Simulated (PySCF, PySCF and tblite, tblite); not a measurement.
# C₆H₁₁F: a scan of pseudorotation, part 2 of 4

PySCF and tblite. Atoms count from 0. The steps go on from the part before.

## (8) Shieldings, coordinate held at 288: PBE/pcSseg-1 in benzene

What the job is given:

```
{"job": {"kind": "nmr", "xc": "PBE", "basis": "pcSseg-1", "solvent": "benzene", "every": 2, "scf": {"conv": 0.001, "max_cycle": 60}, "pop": false}, "charge": 0, "multiplicity": 1}
C      1.467821     0.172339     1.177953
C      0.973363    -0.118331    -0.236082
C      0.150870     1.041262    -0.807237
C     -1.241842     0.848201    -0.204920
C     -1.406637    -0.668277    -0.042891
F     -2.290355    -1.155692    -0.991636
C     -0.019380    -1.286929    -0.260153
H      0.636718     0.385875     1.844960
H      2.139155     1.028195     1.176691
H      2.011185    -0.684255     1.570525
H      1.839341    -0.334198    -0.867745
H      0.574817     2.012990    -0.559106
H      0.100946     0.953447    -1.893244
H     -1.311692     1.336888     0.766357
H     -2.029809     1.244844    -0.843098
H     -1.852123    -0.938802     0.920280
H      0.213919    -2.042687     0.487962
H     -0.016843    -1.763774    -1.241005
```

Standard output:

```text
final grid: 137944 points
cycle   1  E = -334.5344612173  dE =  5.292e-01  |g| = 6.983e-01  |ddm| = 3.645e+00
cycle   2  E = -334.3756575090  dE =  1.588e-01  |g| = 1.118e+00  |ddm| = 1.579e+00
cycle   3  E = -334.6457032551  dE = -2.700e-01  |g| = 8.447e-02  |ddm| = 1.025e+00
cycle   4  E = -334.6468562395  dE = -1.153e-03  |g| = 3.922e-02  |ddm| = 8.962e-02
cycle   5  E = -334.6471510710  dE = -2.948e-04  |g| = 8.921e-03  |ddm| = 3.341e-02
converged SCF energy = -334.6471510710

GIAO shielding tensors (ppm)
atom      isotropic    diamagn.    paramagn.     s11        s22        s33       span
  0 C      159.774     247.718     -87.944    133.194    161.211    184.916     51.722
  1 C      141.803     247.061    -105.258    116.336    151.831    157.242     40.905
  2 C      147.123     247.655    -100.532    122.844    148.911    169.614     46.770
  3 C      145.559     248.697    -103.138    113.874    147.435    175.366     61.492
  4 C       79.376     244.625    -165.249     36.582     72.725    128.821     92.240
  5 F      350.208     471.648    -121.440    298.709    357.110    394.805     96.095
  6 C      135.337     248.844    -113.506    108.558    138.170    159.284     50.726
  7 H       30.731      31.266      -0.536     26.354     30.691     35.147      8.794
  8 H       30.773      29.839       0.934     26.289     28.081     37.948     11.659
  9 H       30.729      29.867       0.863     26.328     28.470     37.391     11.064
 10 H       29.168      31.629      -2.461     25.241     27.012     35.252     10.011
 11 H       30.178      31.071      -0.894     26.201     28.003     36.328     10.127
 12 H       29.504      31.069      -1.565     25.295     27.568     35.651     10.357
 13 H       29.257      30.744      -1.487     25.467     27.727     34.578      9.111
 14 H       29.614      29.479       0.135     25.750     27.636     35.455      9.706
 15 H       25.859      29.807      -3.948     22.628     26.587     28.363      5.735
 16 H       29.503      30.942      -1.439     25.888     28.570     34.052      8.163
 17 H       29.545      30.728      -1.183     25.573     28.158     34.904      9.331
```

It took 16 s on 1 thread of Arm Neoverse V2, shared host; peak memory 0.74 GiB.

In short: HOMO -7.15 eV, LUMO 0.55 eV; dipole 1.96 D.

The input is unsound on purpose (SCF threshold far too loose), so these values are not to be used.

## (9) Shieldings, coordinate held at 36.1: PBE/pcSseg-1 in benzene

What the job is given:

```
{"job": {"kind": "nmr", "xc": "PBE", "basis": "pcSseg-1", "solvent": "benzene", "every": 2, "scf": {"conv": 0.001, "max_cycle": 60}, "pop": false}, "charge": 0, "multiplicity": 1}
C      1.968263     0.072253     0.798176
C      0.817443    -0.109089    -0.181188
C     -0.013236     1.177145    -0.381451
C     -1.493346     0.763616    -0.326602
C     -1.493386    -0.760893    -0.393955
F     -1.484924    -1.173225    -1.715650
C     -0.191828    -1.168528     0.280295
H      1.595217     0.376732     1.774284
H      2.656703     0.833562     0.438641
H      2.518290    -0.858811     0.915314
H      1.223204    -0.421539    -1.147659
H      0.209182     1.901417     0.402470
H      0.225257     1.638651    -1.338347
H     -1.953946     1.075473     0.610211
H     -2.072126     1.180857    -1.149288
H     -2.384558    -1.219937     0.047475
H     -0.325981    -1.123769     1.361834
H      0.105581    -2.178168     0.002295
```

Standard output:

```text
final grid: 137944 points
cycle   1  E = -334.5364888937  dE =  5.264e-01  |g| = 6.952e-01  |ddm| = 3.659e+00
cycle   2  E = -334.3773743326  dE =  1.591e-01  |g| = 1.117e+00  |ddm| = 1.608e+00
cycle   3  E = -334.6471231428  dE = -2.697e-01  |g| = 9.769e-02  |ddm| = 1.054e+00
cycle   4  E = -334.6486540837  dE = -1.531e-03  |g| = 4.490e-02  |ddm| = 1.031e-01
cycle   5  E = -334.6490407254  dE = -3.866e-04  |g| = 8.172e-03  |ddm| = 3.748e-02
converged SCF energy = -334.6490407254

GIAO shielding tensors (ppm)
atom      isotropic    diamagn.    paramagn.     s11        s22        s33       span
  0 C      158.715     245.541     -86.826    142.179    152.176    181.791     39.612
  1 C      145.069     246.523    -101.454    114.771    157.377    163.058     48.288
  2 C      147.880     247.427     -99.547    112.396    153.432    177.811     65.415
  3 C      144.531     248.982    -104.451    117.861    145.039    170.694     52.833
  4 C       76.970     244.587    -167.617     47.350     69.535    114.026     66.676
  5 F      358.250     475.265    -117.014    294.845    376.891    403.015    108.169
  6 C      134.315     248.789    -114.474    110.929    134.694    157.323     46.394
  7 H       30.999      30.285       0.714     27.598     29.339     36.062      8.464
  8 H       30.209      28.927       1.282     25.751     27.813     37.063     11.312
  9 H       30.324      28.928       1.396     25.627     28.034     37.311     11.685
 10 H       29.021      32.111      -3.090     25.977     27.143     33.943      7.966
 11 H       30.342      31.424      -1.082     25.463     30.106     35.457      9.994
 12 H       29.286      30.727      -1.440     24.893     27.663     35.302     10.408
 13 H       29.660      30.440      -0.780     25.245     28.002     35.732     10.487
 14 H       29.518      29.246       0.272     25.289     27.518     35.747     10.458
 15 H       26.127      29.587      -3.460     22.496     26.272     29.612      7.116
 16 H       30.413      31.870      -1.457     26.591     29.553     35.094      8.502
 17 H       29.422      30.735      -1.314     25.807     27.613     34.846      9.039
```

Run time: 16 s. Hardware: 1 thread of Arm Neoverse V2, shared host; peak memory 0.74 GiB.

In short: HOMO -7.16 eV, LUMO 0.62 eV; dipole 1.79 D.

The input is unsound on purpose (SCF threshold far too loose), so these values are not to be used.

## (10) Shieldings, coordinate held at 107.9: PBE/pcSseg-1 in benzene

What the job is given:

```
{"job": {"kind": "nmr", "xc": "PBE", "basis": "pcSseg-1", "solvent": "benzene", "every": 2, "scf": {"conv": 0.001, "max_cycle": 60}, "pop": false}, "charge": 0, "multiplicity": 1}
C      2.042650    -0.071622     0.723821
C      0.796211    -0.098658    -0.146519
C      0.002763     1.210120    -0.132771
C     -1.351900     0.813152    -0.716288
C     -1.586083    -0.627424    -0.239452
F     -1.982880    -1.416100    -1.306546
C     -0.245893    -1.123565     0.316848
H      1.785655     0.174318     1.752170
H      2.745208     0.673395     0.357478
H      2.533152    -1.042164     0.714835
H      1.082286    -0.324780    -1.178559
H     -0.115918     1.555610     0.896026
H      0.483222     1.999879    -0.707837
H     -2.154929     1.483272    -0.414521
H     -1.304424     0.802942    -1.805750
H     -2.398546    -0.710855     0.489839
H     -0.284771    -1.144569     1.406732
H     -0.033600    -2.130140    -0.039307
```

Standard output:

```text
final grid: 137944 points
cycle   1  E = -334.5361372329  dE =  5.301e-01  |g| = 6.977e-01  |ddm| = 3.664e+00
cycle   2  E = -334.3821991857  dE =  1.539e-01  |g| = 1.109e+00  |ddm| = 1.585e+00
cycle   3  E = -334.6472923715  dE = -2.651e-01  |g| = 9.142e-02  |ddm| = 1.022e+00
cycle   4  E = -334.6486265685  dE = -1.334e-03  |g| = 4.390e-02  |ddm| = 9.516e-02
cycle   5  E = -334.6490017627  dE = -3.752e-04  |g| = 8.220e-03  |ddm| = 3.625e-02
converged SCF energy = -334.6490017627

GIAO shielding tensors (ppm)
atom      isotropic    diamagn.    paramagn.     s11        s22        s33       span
  0 C      160.676     245.101     -84.425    141.641    155.785    184.604     42.963
  1 C      143.191     247.447    -104.256    121.676    148.234    159.664     37.987
  2 C      142.648     248.639    -105.991    112.878    144.530    170.537     57.658
  3 C      141.732     249.136    -107.405    112.459    146.791    165.944     53.485
  4 C       78.845     244.793    -165.949     37.682     71.677    127.175     89.493
  5 F      344.947     472.184    -127.237    294.064    349.114    391.664     97.600
  6 C      133.734     249.073    -115.338    107.714    132.051    161.438     53.724
  7 H       31.117      30.081       1.036     27.640     29.285     36.425      8.784
  8 H       30.293      28.885       1.408     25.791     27.912     37.177     11.385
  9 H       30.258      28.879       1.379     25.688     27.941     37.145     11.457
 10 H       29.412      32.618      -3.206     26.127     28.384     33.724      7.597
 11 H       30.639      32.104      -1.464     26.422     30.017     35.480      9.057
 12 H       29.690      30.976      -1.286     25.382     27.887     35.802     10.419
 13 H       29.198      29.412      -0.214     25.198     27.396     35.001      9.803
 14 H       29.680      30.369      -0.689     25.900     28.328     34.813      8.912
 15 H       26.011      29.625      -3.614     23.004     26.230     28.800      5.796
 16 H       30.142      31.870      -1.729     25.963     30.074     34.387      8.424
 17 H       29.461      30.765      -1.304     25.813     28.015     34.554      8.741
```

Run time: 16 s. Hardware: 1 thread of Arm Neoverse V2, shared host; peak memory 0.74 GiB.

Key values: HOMO -7.13 eV, LUMO 0.67 eV; dipole 1.90 D.

The input is unsound on purpose (SCF threshold far too loose), so these values are not to be used.

## (11) Shieldings, coordinate held at 179.9: PBE/pcSseg-1 in benzene

What the job is given:

```
{"job": {"kind": "nmr", "xc": "PBE", "basis": "pcSseg-1", "solvent": "benzene", "every": 2, "scf": {"conv": 0.001, "max_cycle": 60}, "pop": false}, "charge": 0, "multiplicity": 1}
C      1.784680    -0.013891     1.017209
C      0.893169    -0.092684    -0.217403
C      0.067608     1.199266    -0.405071
C     -1.354821     0.747935    -0.726858
C     -1.490223    -0.547744     0.064637
F     -2.521249    -1.330878    -0.411702
C     -0.137655    -1.233770    -0.119038
H      1.183932     0.123283     1.913697
H      2.474502     0.823071     0.932722
H      2.366579    -0.925944     1.128047
H      1.531882    -0.254468    -1.089738
H      0.066740     1.769941     0.525090
H      0.477281     1.835365    -1.187687
H     -2.106741     1.487772    -0.457685
H     -1.460099     0.514022    -1.787304
H     -1.720342    -0.358843     1.119756
H      0.086121    -1.920676     0.695134
H     -0.174696    -1.807928    -1.045481
```

Standard output:

```text
final grid: 137944 points
cycle   1  E = -334.5367493444  dE =  5.284e-01  |g| = 6.871e-01  |ddm| = 3.656e+00
cycle   2  E = -334.3973748608  dE =  1.394e-01  |g| = 1.067e+00  |ddm| = 1.597e+00
cycle   3  E = -334.6455187747  dE = -2.481e-01  |g| = 7.586e-02  |ddm| = 1.010e+00
cycle   4  E = -334.6464146184  dE = -8.958e-04  |g| = 3.796e-02  |ddm| = 8.248e-02
cycle   5  E = -334.6466986060  dE = -2.840e-04  |g| = 7.859e-03  |ddm| = 3.248e-02
converged SCF energy = -334.6466986060

GIAO shielding tensors (ppm)
atom      isotropic    diamagn.    paramagn.     s11        s22        s33       span
  0 C      155.331     246.642     -91.310    137.797    148.104    180.093     42.295
  1 C      148.483     247.282     -98.799    123.948    159.171    162.328     38.380
  2 C      147.556     248.502    -100.946    119.082    146.953    176.634     57.552
  3 C      142.817     249.426    -106.609    112.900    150.217    165.333     52.433
  4 C       80.776     245.388    -164.612     30.380     70.713    141.235    110.855
  5 F      374.942     469.264     -94.322    353.050    376.008    395.768     42.718
  6 C      138.023     248.765    -110.742    109.479    140.003    164.586     55.107
  7 H       30.887      30.815       0.072     27.364     29.883     35.414      8.050
  8 H       30.580      29.343       1.237     26.241     28.250     37.250     11.009
  9 H       30.427      29.363       1.064     26.068     27.854     37.357     11.290
 10 H       29.244      31.962      -2.718     26.065     27.028     34.638      8.573
 11 H       30.477      31.832      -1.355     25.949     30.264     35.219      9.270
 12 H       29.451      30.534      -1.083     25.490     27.596     35.266      9.776
 13 H       29.474      29.628      -0.154     25.755     27.220     35.447      9.693
 14 H       29.808      30.763      -0.955     26.616     28.170     34.637      8.021
 15 H       26.073      30.597      -4.523     23.120     27.092     28.007      4.887
 16 H       29.831      31.264      -1.433     26.123     29.286     34.086      7.963
 17 H       29.540      31.050      -1.510     26.080     28.095     34.445      8.365
```

It took 16 s on 1 thread of Arm Neoverse V2, shared host; peak memory 0.74 GiB.

This run: HOMO -7.11 eV, LUMO 0.53 eV; dipole 1.99 D.

The input is unsound on purpose (SCF threshold far too loose), so these values are not to be used.

## (12) Shieldings, coordinate held at 252.1: PBE/pcSseg-1 in benzene

What the job is given:

```
{"job": {"kind": "nmr", "xc": "PBE", "basis": "pcSseg-1", "solvent": "benzene", "every": 2, "scf": {"conv": 0.001, "max_cycle": 60}, "pop": false}, "charge": 0, "multiplicity": 1}
C      1.456719     0.095409     1.195632
C      0.975943    -0.119146    -0.236909
C      0.177153     1.086763    -0.753534
C     -1.286089     0.825168    -0.362016
C     -1.356392    -0.641262     0.087591
F     -2.416225    -1.289969    -0.517663
C     -0.028699    -1.267882    -0.332744
H      0.622201     0.318935     1.854623
H      2.159037     0.925074     1.237226
H      1.960088    -0.794161     1.567257
H      1.846550    -0.311760    -0.869056
H      0.547804     2.020011    -0.332571
H      0.268807     1.147336    -1.838473
H     -1.611180     1.489271     0.437694
H     -1.956346     0.969657    -1.208334
H     -1.538507    -0.738163     1.163124
H      0.242196    -2.122367     0.284724
H     -0.123737    -1.602232    -1.366877
```

Standard output:

```text
final grid: 137944 points
cycle   1  E = -334.5349918893  dE =  5.294e-01  |g| = 6.926e-01  |ddm| = 3.651e+00
cycle   2  E = -334.3857346089  dE =  1.493e-01  |g| = 1.092e+00  |ddm| = 1.583e+00
cycle   3  E = -334.6449236608  dE = -2.592e-01  |g| = 7.724e-02  |ddm| = 1.012e+00
cycle   4  E = -334.6458987661  dE = -9.751e-04  |g| = 3.568e-02  |ddm| = 8.328e-02
cycle   5  E = -334.6461453031  dE = -2.465e-04  |g| = 8.789e-03  |ddm| = 3.116e-02
converged SCF energy = -334.6461453031

GIAO shielding tensors (ppm)
atom      isotropic    diamagn.    paramagn.     s11        s22        s33       span
  0 C      158.526     247.821     -89.295    132.729    159.681    183.169     50.439
  1 C      143.195     247.438    -104.243    119.969    153.077    156.539     36.571
  2 C      148.043     247.788     -99.745    121.917    149.629    172.582     50.665
  3 C      148.316     248.286     -99.970    112.383    154.959    177.606     65.224
  4 C       78.995     245.133    -166.137     29.758     72.959    134.270    104.512
  5 F      367.007     470.295    -103.288    342.865    375.988    382.166     39.301
  6 C      136.887     248.583    -111.697    111.037    141.086    158.537     47.500
  7 H       30.773      31.322      -0.549     26.570     30.625     35.124      8.554
  8 H       30.656      29.875       0.780     26.394     28.097     37.476     11.082
  9 H       30.689      29.919       0.770     26.302     28.330     37.434     11.132
 10 H       29.294      31.684      -2.391     25.301     27.225     35.354     10.053
 11 H       30.170      31.137      -0.967     26.042     28.527     35.940      9.898
 12 H       29.288      30.849      -1.561     24.675     27.775     35.415     10.740
 13 H       29.114      30.043      -0.929     25.292     27.519     34.532      9.240
 14 H       29.699      29.676       0.023     25.569     28.221     35.306      9.738
 15 H       25.727      30.318      -4.591     22.609     27.088     27.485      4.876
 16 H       29.650      30.999      -1.349     26.396     28.200     34.354      7.958
 17 H       29.686      31.048      -1.362     26.396     28.014     34.648      8.251
```

Wall time 16 s (1 thread of Arm Neoverse V2, shared host); peak memory 0.74 GiB.

Key values: HOMO -7.09 eV, LUMO 0.48 eV; dipole 2.01 D.

The input is unsound on purpose (SCF threshold far too loose), so these values are not to be used.

## (13) Shieldings, coordinate held at 323.9: PBE/pcSseg-1 in benzene

What the job is given:

```
{"job": {"kind": "nmr", "xc": "PBE", "basis": "pcSseg-1", "solvent": "benzene", "every": 2, "scf": {"conv": 0.001, "max_cycle": 60}, "pop": false}, "charge": 0, "multiplicity": 1}
C      1.599795     0.199676     1.098369
C      0.934080    -0.130374    -0.235400
C      0.092713     1.044471    -0.752535
C     -1.279543     0.828438    -0.121088
C     -1.473975    -0.680618    -0.220370
F     -2.006512    -0.995049    -1.460772
C     -0.073019    -1.290088    -0.092161
H      0.856110     0.446966     1.852047
H      2.271880     1.047919     0.987763
H      2.179353    -0.649096     1.455034
H      1.716005    -0.386081    -0.954087
H      0.525430     2.008921    -0.494000
H     -0.000200     0.983500    -1.837627
H     -1.277035     1.123039     0.927974
H     -2.074874     1.364791    -0.635575
H     -2.191003    -1.078128     0.505832
H      0.041613    -1.791179     0.867580
H      0.059308    -2.032286    -0.878964
```

Standard output:

```text
final grid: 137944 points
cycle   1  E = -334.5353831915  dE =  5.309e-01  |g| = 6.981e-01  |ddm| = 3.646e+00
cycle   2  E = -334.3720192745  dE =  1.634e-01  |g| = 1.128e+00  |ddm| = 1.602e+00
cycle   3  E = -334.6466332944  dE = -2.746e-01  |g| = 9.189e-02  |ddm| = 1.054e+00
cycle   4  E = -334.6479852766  dE = -1.352e-03  |g| = 4.254e-02  |ddm| = 9.734e-02
cycle   5  E = -334.6483301763  dE = -3.449e-04  |g| = 8.703e-03  |ddm| = 3.593e-02
converged SCF energy = -334.6483301763

GIAO shielding tensors (ppm)
atom      isotropic    diamagn.    paramagn.     s11        s22        s33       span
  0 C      158.025     247.370     -89.345    130.173    159.558    184.343     54.170
  1 C      145.416     246.595    -101.179    119.659    156.706    159.884     40.225
  2 C      146.531     247.616    -101.085    118.598    150.527    170.468     51.870
  3 C      145.411     248.813    -103.402    122.040    145.024    169.169     47.129
  4 C       78.765     244.937    -166.172     43.973     71.278    121.044     77.070
  5 F      349.950     473.821    -123.871    266.926    360.006    422.918    155.992
  6 C      136.037     248.794    -112.757    114.183    133.393    160.536     46.353
  7 H       30.738      31.037      -0.299     26.560     30.314     35.340      8.780
  8 H       30.751      29.685       1.066     26.106     28.126     38.021     11.915
  9 H       30.680      29.628       1.052     26.209     28.439     37.391     11.183
 10 H       29.166      31.644      -2.478     25.424     26.839     35.235      9.811
 11 H       30.228      31.176      -0.949     25.995     28.401     36.287     10.292
 12 H       29.453      31.008      -1.556     25.298     27.507     35.553     10.256
 13 H       29.753      31.077      -1.324     25.488     28.442     35.329      9.840
 14 H       29.660      29.558       0.102     25.789     27.130     36.060     10.272
 15 H       26.054      29.625      -3.571     22.463     26.346     29.353      6.891
 16 H       29.901      31.199      -1.299     25.486     29.630     34.586      9.100
 17 H       29.297      30.261      -0.964     25.204     27.819     34.867      9.663
```

Wall time 16 s (1 thread of Arm Neoverse V2, shared host); peak memory 0.74 GiB.

Key values: HOMO -7.19 eV, LUMO 0.63 eV; dipole 1.87 D.

The input is unsound on purpose (SCF threshold far too loose), so these values are not to be used.

(Continued in part 3 of 4.)
